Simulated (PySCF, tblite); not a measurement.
# H9KN6O2Si3Sn, a fragment of a glass network (cage of 4): infrared bands, interaction energy, NMR shifts and electronic excitations, part 3 of 3

tblite 0.8.0 and PySCF 2.14.0. Atoms count from 0, parts from 1. The steps go on from the part before.

### 7 Counterpoise and decomposition: B97-D3(BJ)/6-31G Sn:def2-SVP

What the job is given:

```
{"job": {"kind": "inter", "xc": "B97-D3(BJ)", "basis": {"default": "6-31G", "Sn": "def2-SVP"}}, "charge": 0, "multiplicity": 1, "parts": [{"atoms": "0-20", "charge": -1, "multiplicity": 1}, {"atoms": "21-21", "charge": 1, "multiplicity": 1}]}
O     -1.894955     0.811972     2.911369
Sn    -0.804661     0.368984     1.345255
N     -1.118090    -1.481473     0.659331
Si    -0.077802    -1.761486    -0.718781
N     -0.493120    -0.634380    -1.963698
Si    -0.231785     1.039011    -1.600512
N      1.396393     1.247171    -1.080737
Si     2.049119     0.167041     0.125294
O      3.566163     0.207144     0.448967
N      1.559814    -1.495241    -0.253165
N      1.160347     0.500668     1.652346
N     -1.295635     1.456641    -0.273792
H     -2.835866     0.765717     2.751728
H     -1.078352    -2.210876     1.358569
H     -0.279282    -3.134845    -1.171729
H     -1.331885    -0.839532    -2.476374
H     -0.540236     1.884930    -2.744629
H      2.066820     1.480870    -1.788718
H      2.216132    -1.878968    -0.912785
H      1.420320     1.429821     1.963466
H     -1.381294     2.451621    -0.112032
K      3.788346    -1.048984     2.208544
```

Method: B97-D3(BJ)/6-31G Sn:def2-SVP interaction energy, counterpoise and uncorrected, gas phase.

What it wrote:

```text
part 1, own basis, geometry of the cluster
coarse grid: 90592 points
cycle   1  E = -1560.8895247081  dE = -1.488e+01  |g| = 4.433e+00  |ddm| = 1.162e+01
cycle   2  E = -1413.0346253293  dE =  1.479e+02  |g| = 1.378e+01  |ddm| = 6.034e+01
cycle   3  E = -1564.8490730069  dE = -1.518e+02  |g| = 2.312e+00  |ddm| = 5.985e+01
cycle   4  E = -1556.0271804754  dE =  8.822e+00  |g| = 4.776e+00  |ddm| = 1.128e+01
cycle   5  E = -1566.2379519992  dE = -1.021e+01  |g| = 2.006e+00  |ddm| = 9.844e+00
cycle   6  E = -1566.8589988661  dE = -6.210e-01  |g| = 1.048e+00  |ddm| = 2.462e+00
cycle   7  E = -1567.1085882734  dE = -2.496e-01  |g| = 2.709e-01  |ddm| = 1.238e+00
cycle   8  E = -1567.1161297966  dE = -7.542e-03  |g| = 2.621e-01  |ddm| = 6.994e-01
cycle   9  E = -1567.1293363015  dE = -1.321e-02  |g| = 1.084e-01  |ddm| = 5.101e-01
cycle  10  E = -1567.1324617047  dE = -3.125e-03  |g| = 3.906e-02  |ddm| = 2.014e-01
cycle  11  E = -1567.1328204447  dE = -3.587e-04  |g| = 1.003e-02  |ddm| = 5.210e-02
cycle  12  E = -1567.1328410222  dE = -2.058e-05  |g| = 4.077e-03  |ddm| = 1.564e-02
cycle  13  E = -1567.1328451388  dE = -4.117e-06  |g| = 8.424e-04  |ddm| = 6.499e-03
final grid: 186544 points
cycle  14  E = -1567.1331428562  dE =  5.104e-08  |g| = 1.701e-03  |ddm| = 6.954e-03
cycle  15  E = -1567.1331398342  dE =  3.022e-06  |g| = 3.914e-03  |ddm| = 7.393e-03
cycle  16  E = -1567.1331435719  dE = -3.738e-06  |g| = 3.926e-04  |ddm| = 4.955e-03
cycle  17  E = -1567.1331436089  dE = -3.697e-08  |g| = 1.282e-04  |ddm| = 6.635e-04
cycle  18  E = -1567.1331436133  dE = -4.366e-09  |g| = 2.235e-05  |ddm| = 2.023e-04
cycle  19  E = -1567.1331436133  dE = -8.640e-11  |g| = 1.267e-05  |ddm| = 4.218e-05
converged SCF energy = -1567.1331436133

part 2, own basis, geometry of the cluster
coarse grid: 2416 points
cycle   1  E = -599.7879965806  dE =  1.264e-01  |g| = 2.355e-02  |ddm| = 6.523e-01
cycle   2  E = -599.7882862030  dE = -2.896e-04  |g| = 2.297e-03  |ddm| = 7.293e-02
cycle   3  E = -599.7882887017  dE = -2.499e-06  |g| = 6.067e-06  |ddm| = 6.471e-03
final grid: 12680 points
cycle   4  E = -599.7846084880  dE = -5.642e-07  |g| = 1.007e-04  |ddm| = 3.281e-03
cycle   5  E = -599.7846084927  dE = -4.751e-09  |g| = 9.343e-06  |ddm| = 3.109e-04
cycle   6  E = -599.7846084928  dE = -4.127e-11  |g| = 1.273e-09  |ddm| = 2.636e-05
converged SCF energy = -599.7846084928

part 1, own basis, relaxed alone
coarse grid: 90592 points
cycle   1  E = -1560.8990258820  dE = -1.490e+01  |g| = 4.439e+00  |ddm| = 1.153e+01
cycle   2  E = -1417.3443629621  dE =  1.436e+02  |g| = 1.338e+01  |ddm| = 5.858e+01
cycle   3  E = -1564.4077950533  dE = -1.471e+02  |g| = 2.611e+00  |ddm| = 5.804e+01
cycle   4  E = -1560.6713411171  dE =  3.736e+00  |g| = 4.285e+00  |ddm| = 8.755e+00
cycle   5  E = -1566.5094568193  dE = -5.838e+00  |g| = 1.693e+00  |ddm| = 6.439e+00
cycle   6  E = -1566.7715366251  dE = -2.621e-01  |g| = 1.255e+00  |ddm| = 2.554e+00
cycle   7  E = -1567.1244857734  dE = -3.529e-01  |g| = 2.712e-01  |ddm| = 1.536e+00
cycle   8  E = -1567.1297259572  dE = -5.240e-03  |g| = 2.518e-01  |ddm| = 6.796e-01
cycle   9  E = -1567.1423865109  dE = -1.266e-02  |g| = 9.139e-02  |ddm| = 3.999e-01
cycle  10  E = -1567.1445639023  dE = -2.177e-03  |g| = 3.165e-02  |ddm| = 1.466e-01
cycle  11  E = -1567.1448025450  dE = -2.386e-04  |g| = 8.478e-03  |ddm| = 4.112e-02
cycle  12  E = -1567.1448160541  dE = -1.351e-05  |g| = 4.238e-03  |ddm| = 1.688e-02
cycle  13  E = -1567.1448204005  dE = -4.346e-06  |g| = 1.081e-03  |ddm| = 7.341e-03
final grid: 186544 points
cycle  14  E = -1567.1449524597  dE =  5.984e-07  |g| = 2.324e-03  |ddm| = 7.081e-03
cycle  15  E = -1567.1449459931  dE =  6.467e-06  |g| = 5.688e-03  |ddm| = 9.671e-03
cycle  16  E = -1567.1449537347  dE = -7.742e-06  |g| = 5.431e-04  |ddm| = 6.713e-03
cycle  17  E = -1567.1449538019  dE = -6.713e-08  |g| = 1.313e-04  |ddm| = 7.731e-04
cycle  18  E = -1567.1449538060  dE = -4.099e-09  |g| = 2.624e-05  |ddm| = 1.979e-04
cycle  19  E = -1567.1449538061  dE = -1.405e-10  |g| = 9.119e-06  |ddm| = 3.998e-05
converged SCF energy = -1567.1449538061

part 2, own basis, relaxed alone: E = -599.7846084928 (as before)

cluster
final grid: 199216 points
cycle   1  E = -2167.0996678778  dE = -3.395e-02  |g| = 2.243e-01  |ddm| = 1.521e+00
cycle   2  E = -2167.0218309408  dE =  7.784e-02  |g| = 6.086e-01  |ddm| = 1.309e+00
cycle   3  E = -2167.1172258196  dE = -9.539e-02  |g| = 5.451e-02  |ddm| = 7.996e-01
cycle   4  E = -2167.1179781067  dE = -7.523e-04  |g| = 3.192e-02  |ddm| = 1.232e-01
cycle   5  E = -2167.1181984734  dE = -2.204e-04  |g| = 6.847e-03  |ddm| = 4.100e-02
cycle   6  E = -2167.1182056815  dE = -7.208e-06  |g| = 3.885e-03  |ddm| = 1.034e-02
cycle   7  E = -2167.1182087435  dE = -3.062e-06  |g| = 1.155e-03  |ddm| = 5.087e-03
cycle   8  E = -2167.1182090714  dE = -3.279e-07  |g| = 1.935e-04  |ddm| = 1.674e-03
cycle   9  E = -2167.1182090791  dE = -7.734e-09  |g| = 8.261e-05  |ddm| = 2.821e-04
cycle  10  E = -2167.1182090806  dE = -1.442e-09  |g| = 3.083e-05  |ddm| = 1.160e-04
cycle  11  E = -2167.1182090806  dE = -6.185e-11  |g| = 2.703e-05  |ddm| = 5.386e-05
converged SCF energy = -2167.1182090806

part 1 in the basis of the cluster
final grid: 199216 points
cycle   1  E = -1567.1405081801  dE = -7.365e-03  |g| = 2.788e-02  |ddm| = 6.741e-01
cycle   2  E = -1567.1392359531  dE =  1.272e-03  |g| = 8.037e-02  |ddm| = 1.534e-01
cycle   3  E = -1567.1406753284  dE = -1.439e-03  |g| = 8.046e-03  |ddm| = 1.160e-01
cycle   4  E = -1567.1406908387  dE = -1.551e-05  |g| = 2.106e-03  |ddm| = 1.284e-02
cycle   5  E = -1567.1406916337  dE = -7.950e-07  |g| = 1.095e-03  |ddm| = 3.752e-03
cycle   6  E = -1567.1406918785  dE = -2.448e-07  |g| = 4.591e-04  |ddm| = 1.739e-03
cycle   7  E = -1567.1406919269  dE = -4.835e-08  |g| = 1.086e-04  |ddm| = 6.145e-04
cycle   8  E = -1567.1406919294  dE = -2.542e-09  |g| = 5.162e-05  |ddm| = 1.819e-04
cycle   9  E = -1567.1406919301  dE = -6.216e-10  |g| = 7.267e-06  |ddm| = 7.020e-05
converged SCF energy = -1567.1406919301

part 2 in the basis of the cluster
final grid: 199216 points
cycle   1  E = -599.7852437564  dE = -6.353e-04  |g| = 2.495e-03  |ddm| = 1.851e-01
cycle   2  E = -599.7852456090  dE = -1.853e-06  |g| = 1.146e-03  |ddm| = 1.089e-02
cycle   3  E = -599.7852458859  dE = -2.769e-07  |g| = 4.137e-04  |ddm| = 1.857e-03
cycle   4  E = -599.7852459274  dE = -4.153e-08  |g| = 6.429e-07  |ddm| = 3.681e-04
cycle   5  E = -599.7852459274  dE =  1.592e-12  |g| = 2.065e-07  |ddm| = 1.464e-06
converged SCF energy = -599.7852459274

Interaction energy (kcal/mol)
  counterpoise     -125.089
  uncorrected      -130.226
  dispersion part    -4.437
  deformation         7.241
  binding          -117.848

Decomposition of the uncorrected value (kcal/mol)
  electrostatic    -150.072
  Pauli              57.220
  orbital           -32.937
  dispersion         -4.437

Charge of each part in the cluster: -0.917 0.917
```

Wall time 2.1 min (1 thread of Intel Xeon 6975P-C, shared host); peak memory 0.8 GiB.

Counterpoise interaction energy: -125.1 kcal/mol.

### 8 Counterpoise and decomposition: B3LYP-D3(0)/def2-SVP

The job, as its differences from that of step 7:

```diff
@@ -1,2 +1,2 @@
-{"job": {"kind": "inter", "xc": "B97-D3(BJ)", "basis": {"default": "6-31G", "Sn": "def2-SVP"}}, "charge": 0, "multiplicity": 1, "parts": [{"atoms": "0-20", "charge": -1, "multiplicity": 1}, {"atoms": "21-21", "charge": 1, "multiplicity": 1}]}
+{"job": {"kind": "inter", "xc": "B3LYP", "basis": "def2-SVP", "disp": "d3zero"}, "charge": 0, "multiplicity": 1, "parts": [{"atoms": "0-20", "charge": -1, "multiplicity": 1}, {"atoms": "21-21", "charge": 1, "multiplicity": 1}]}
 O     -1.894955     0.811972     2.911369
```

Level: B3LYP-D3(0)/def2-SVP interaction energy, counterpoise and uncorrected, gas phase.

What it wrote:

```text
part 1, own basis, geometry of the cluster
coarse grid: 90592 points
cycle   1  E = -1563.0655265392  dE = -1.769e+01  |g| = 3.608e+00  |ddm| = 1.073e+01
cycle   2  E = -1446.8261288053  dE =  1.162e+02  |g| = 1.415e+01  |ddm| = 5.901e+01
cycle   3  E = -1565.7476934918  dE = -1.189e+02  |g| = 2.108e+00  |ddm| = 5.842e+01
cycle   4  E = -1566.0553773885  dE = -3.077e-01  |g| = 2.023e+00  |ddm| = 4.727e+00
cycle   5  E = -1566.9263861741  dE = -8.710e-01  |g| = 2.928e-01  |ddm| = 1.780e+00
cycle   6  E = -1566.9419592520  dE = -1.557e-02  |g| = 2.315e-01  |ddm| = 6.396e-01
cycle   7  E = -1566.9521865748  dE = -1.023e-02  |g| = 6.341e-02  |ddm| = 2.609e-01
cycle   8  E = -1566.9528470882  dE = -6.605e-04  |g| = 2.840e-02  |ddm| = 8.329e-02
cycle   9  E = -1566.9530295177  dE = -1.824e-04  |g| = 6.311e-03  |ddm| = 3.456e-02
cycle  10  E = -1566.9530368629  dE = -7.345e-06  |g| = 3.217e-03  |ddm| = 9.982e-03
cycle  11  E = -1566.9530386916  dE = -1.829e-06  |g| = 1.535e-03  |ddm| = 4.664e-03
final grid: 186544 points
cycle  12  E = -1566.9531122171  dE =  1.144e-06  |g| = 2.849e-03  |ddm| = 6.268e-03
cycle  13  E = -1566.9531065823  dE =  5.635e-06  |g| = 5.718e-03  |ddm| = 8.966e-03
cycle  14  E = -1566.9531140902  dE = -7.508e-06  |g| = 3.243e-04  |ddm| = 5.959e-03
cycle  15  E = -1566.9531141143  dE = -2.416e-08  |g| = 6.388e-05  |ddm| = 4.290e-04
cycle  16  E = -1566.9531141152  dE = -8.667e-10  |g| = 1.431e-05  |ddm| = 7.620e-05
converged SCF energy = -1566.9531141152

part 2, own basis, geometry of the cluster
coarse grid: 2416 points
cycle   1  E = -599.6916686216  dE =  1.203e-01  |g| = 2.452e-02  |ddm| = 1.109e+00
cycle   2  E = -599.6919873386  dE = -3.187e-04  |g| = 1.519e-03  |ddm| = 5.088e-02
cycle   3  E = -599.6919882637  dE = -9.251e-07  |g| = 2.174e-05  |ddm| = 3.337e-03
final grid: 12680 points
cycle   4  E = -599.6827748714  dE = -1.780e-08  |g| = 1.009e-05  |ddm| = 3.826e-04
cycle   5  E = -599.6827748714  dE = -4.172e-11  |g| = 5.178e-07  |ddm| = 2.242e-05
converged SCF energy = -599.6827748714

part 1, own basis, relaxed alone
coarse grid: 90592 points
cycle   1  E = -1563.1143863811  dE = -1.776e+01  |g| = 3.600e+00  |ddm| = 1.061e+01
cycle   2  E = -1450.3807357651  dE =  1.127e+02  |g| = 1.425e+01  |ddm| = 5.326e+01
cycle   3  E = -1566.0724448621  dE = -1.157e+02  |g| = 1.889e+00  |ddm| = 5.253e+01
cycle   4  E = -1566.2301178957  dE = -1.577e-01  |g| = 1.855e+00  |ddm| = 4.020e+00
cycle   5  E = -1566.9483045469  dE = -7.182e-01  |g| = 2.303e-01  |ddm| = 1.570e+00
cycle   6  E = -1566.9586792671  dE = -1.037e-02  |g| = 1.697e-01  |ddm| = 4.921e-01
cycle   7  E = -1566.9643478115  dE = -5.669e-03  |g| = 4.839e-02  |ddm| = 1.953e-01
cycle   8  E = -1566.9647641858  dE = -4.164e-04  |g| = 1.948e-02  |ddm| = 6.027e-02
cycle   9  E = -1566.9648495428  dE = -8.536e-05  |g| = 5.516e-03  |ddm| = 2.482e-02
cycle  10  E = -1566.9648549617  dE = -5.419e-06  |g| = 2.769e-03  |ddm| = 8.463e-03
final grid: 186544 points
cycle  11  E = -1566.9648843287  dE =  2.923e-06  |g| = 4.680e-03  |ddm| = 8.213e-03
cycle  12  E = -1566.9648723811  dE =  1.195e-05  |g| = 8.787e-03  |ddm| = 1.274e-02
cycle  13  E = -1566.9648889839  dE = -1.660e-05  |g| = 8.200e-04  |ddm| = 8.489e-03
cycle  14  E = -1566.9648891277  dE = -1.439e-07  |g| = 1.182e-04  |ddm| = 8.420e-04
cycle  15  E = -1566.9648891308  dE = -3.097e-09  |g| = 2.311e-05  |ddm| = 1.396e-04
cycle  16  E = -1566.9648891309  dE = -9.686e-11  |g| = 7.577e-06  |ddm| = 2.877e-05
converged SCF energy = -1566.9648891309

part 2, own basis, relaxed alone: E = -599.6827748714 (as before)

cluster
final grid: 199216 points
cycle   1  E = -2166.8331038635  dE = -4.702e-02  |g| = 1.687e-01  |ddm| = 1.321e+00
cycle   2  E = -2166.8209475613  dE =  1.216e-02  |g| = 2.899e-01  |ddm| = 6.113e-01
cycle   3  E = -2166.8409741204  dE = -2.003e-02  |g| = 4.043e-02  |ddm| = 3.432e-01
cycle   4  E = -2166.8413129537  dE = -3.388e-04  |g| = 9.770e-03  |ddm| = 4.946e-02
cycle   5  E = -2166.8413320364  dE = -1.908e-05  |g| = 3.690e-03  |ddm| = 1.246e-02
cycle   6  E = -2166.8413348860  dE = -2.850e-06  |g| = 8.176e-04  |ddm| = 3.938e-03
cycle   7  E = -2166.8413350321  dE = -1.461e-07  |g| = 2.778e-04  |ddm| = 1.190e-03
cycle   8  E = -2166.8413350460  dE = -1.386e-08  |g| = 1.330e-04  |ddm| = 3.579e-04
cycle   9  E = -2166.8413350497  dE = -3.745e-09  |g| = 1.431e-05  |ddm| = 1.359e-04
cycle  10  E = -2166.8413350498  dE = -4.002e-11  |g| = 9.040e-06  |ddm| = 2.887e-05
converged SCF energy = -2166.8413350498

part 1 in the basis of the cluster
final grid: 199216 points
cycle   1  E = -1566.9671069510  dE = -1.397e-02  |g| = 4.820e-02  |ddm| = 9.060e-01
cycle   2  E = -1566.9659235597  dE =  1.183e-03  |g| = 9.281e-02  |ddm| = 1.757e-01
cycle   3  E = -1566.9676807308  dE = -1.757e-03  |g| = 1.014e-02  |ddm| = 1.108e-01
cycle   4  E = -1566.9677001155  dE = -1.938e-05  |g| = 4.160e-03  |ddm| = 1.586e-02
cycle   5  E = -1566.9677039917  dE = -3.876e-06  |g| = 1.450e-03  |ddm| = 5.768e-03
cycle   6  E = -1566.9677044248  dE = -4.331e-07  |g| = 3.986e-04  |ddm| = 1.824e-03
cycle   7  E = -1566.9677044571  dE = -3.231e-08  |g| = 1.293e-04  |ddm| = 4.874e-04
cycle   8  E = -1566.9677044608  dE = -3.724e-09  |g| = 3.050e-05  |ddm| = 1.532e-04
cycle   9  E = -1566.9677044610  dE = -1.633e-10  |g| = 1.597e-05  |ddm| = 4.431e-05
converged SCF energy = -1566.9677044610

part 2 in the basis of the cluster
final grid: 199216 points
cycle   1  E = -599.6836576398  dE = -8.828e-04  |g| = 1.041e-03  |ddm| = 1.170e-01
cycle   2  E = -599.6836579812  dE = -3.414e-07  |g| = 2.100e-04  |ddm| = 2.253e-03
cycle   3  E = -599.6836579936  dE = -1.240e-08  |g| = 3.601e-05  |ddm| = 4.767e-04
cycle   4  E = -599.6836579940  dE = -3.766e-10  |g| = 2.196e-06  |ddm| = 5.092e-05
converged SCF energy = -599.6836579940

Interaction energy (kcal/mol)
  counterpoise     -122.356
  uncorrected      -132.055
  dispersion part    -3.147
  deformation         7.232
  binding          -115.125

Decomposition of the uncorrected value (kcal/mol)
  electrostatic    -143.902
  Pauli              49.665
  orbital           -34.670
  dispersion         -3.147

Charge of each part in the cluster: -0.944 0.944
```

It took 2.2 min on 1 thread of Intel Xeon 6975P-C, shared host; peak memory 1.2 GiB.

In short: -122.4 kcal/mol with counterpoise, basis-set superposition error 9.70.

### 9 Comparing the runs

Energies in kcal/mol, with wall time:

| run | counterpoise | BSSE | electrostatic | Pauli | orbital | dispersion | time |
| --- | --- | --- | --- | --- | --- | --- | --- |
| PBE0-D3(BJ)/def2-SVP | -123.4 | 8.57 | -144.5 | 48.01 | -32.98 | -2.47 | 2.2 min |
| B97-D3(BJ)/6-31G Sn:def2-SVP | -125.1 | 5.14 | -150.1 | 57.22 | -32.94 | -4.44 | 2.1 min |
| B3LYP-D3(0)/def2-SVP | -122.4 | 9.70 | -143.9 | 49.66 | -34.67 | -3.15 | 2.2 min |

### 10 Results

What follows sums up all 3 parts.

| quantity | value |
| --- | --- |
| binding energy (GFN2-xTB) | -131.7 kcal/mol (rough: tight binding is poor for bare ions) |
| strongest single infrared mode (GFN2-xTB) | 1199 cm⁻¹ |
| interaction energy, counterpoise (PBE0-D3(BJ)/def2-SVP) | -123.4 kcal/mol |
| superposition error | 8.57 kcal/mol |
| binding energy (with deformation) | -116.3 kcal/mol |
| ΔG of binding, 298 K, 1 atm (xTB thermal terms) | -107.4 kcal/mol |
| $^{1}$H shifts against TMS (PBE0/def2-SVP+pcSseg-1) | 5.15, 5.10, 1.05, 0.98, 0.98, 0.59, 0.49, 0.30, 0.24 ppm |
| $^{17}$O shifts against H2O (PBE0/def2-SVP+pcSseg-1) | 206.6, 20.0 ppm |
| $^{15}$N shifts against NH3 (PBE0/def2-SVP+pcSseg-1) | 74.5, 72.4, 66.5, 65.1, 62.9, 54.2 ppm |
| $^{29}$Si shifts against TMS (PBE0/def2-SVP+pcSseg-1) | -27.8, -28.6, -48.2 ppm |
| shieldings of K (PBE0/def2-SVP+pcSseg-1) | K21 1232.3 ppm |
| largest proton shift on binding | H12, +0.96 ppm |
| lowest singlet (wB97X-D/def2-SVP) | 5.30 eV (234 nm), f = 0.011 |
| brightest single state of those computed | state 3, 5.60 eV, f = 0.044 |
| lowest triplet | 5.18 eV |
| range of the interaction energy over the runs of this table | -125.1 to -122.4 kcal/mol |

At its xTB geometry the search ends with the contact O8···K21 (bond, 2.17 Å); 4 starts can't prove it the lowest minimum. Further contacts there: K21···N10 (coordination, 3.10 Å), K21···N9 (coordination, 3.35 Å). No mode is imaginary at GFN2-xTB; the softest lies at 40 cm⁻¹. Of the attraction, electrostatic 80 %, orbital 18 %, dispersion 1 %; Pauli repulsion takes back 48.01 kcal/mol. With harmonic xTB thermal terms the free energy of binding in the gas phase is about -107.4 kcal/mol; soft modes make that rough. The geometry is that of tight binding, not a minimum at this level, so the binding values are rough. On binding (GIAO PBE0/pcSseg-1 Sn:def2-SVP NMR shielding, core potentials from Rb on, gas phase), H12 moves most among the protons, 0.96 ppm downfield. The lowest singlet, at 5.30 eV, is HOMO−1→LUMO 0.40, HOMO−2→LUMO 0.18 and is weak; of the 6 states computed, the strongest absorption comes from state 3 at 5.60 eV. The lowest triplet lies 0.11 eV below the lowest singlet (triplets in Tamm-Dancoff, singlets in full TDDFT). Spin-orbit coupling, left out, mixes singlets and triplets in elements this heavy. The interaction energy runs from -125.1 (B97-D3(BJ)/6-31G Sn:def2-SVP) to -122.4 kcal/mol (B3LYP-D3(0)/def2-SVP). Tight-binding geometries are rough for metal atoms; that holds for every run here that uses one unrelaxed. Outside the core-level steps, atoms from Rb on carry core potentials, lighter ones are non-relativistic, and spin-orbit coupling is left out. Spin-orbit coupling is left out, which matters for shieldings and couplings at and beside the heavy atoms. A capped cluster stands for the solid here, so long-range fields and strain are missing, and bands or shifts of the capping hydrogens have no counterpart in it.
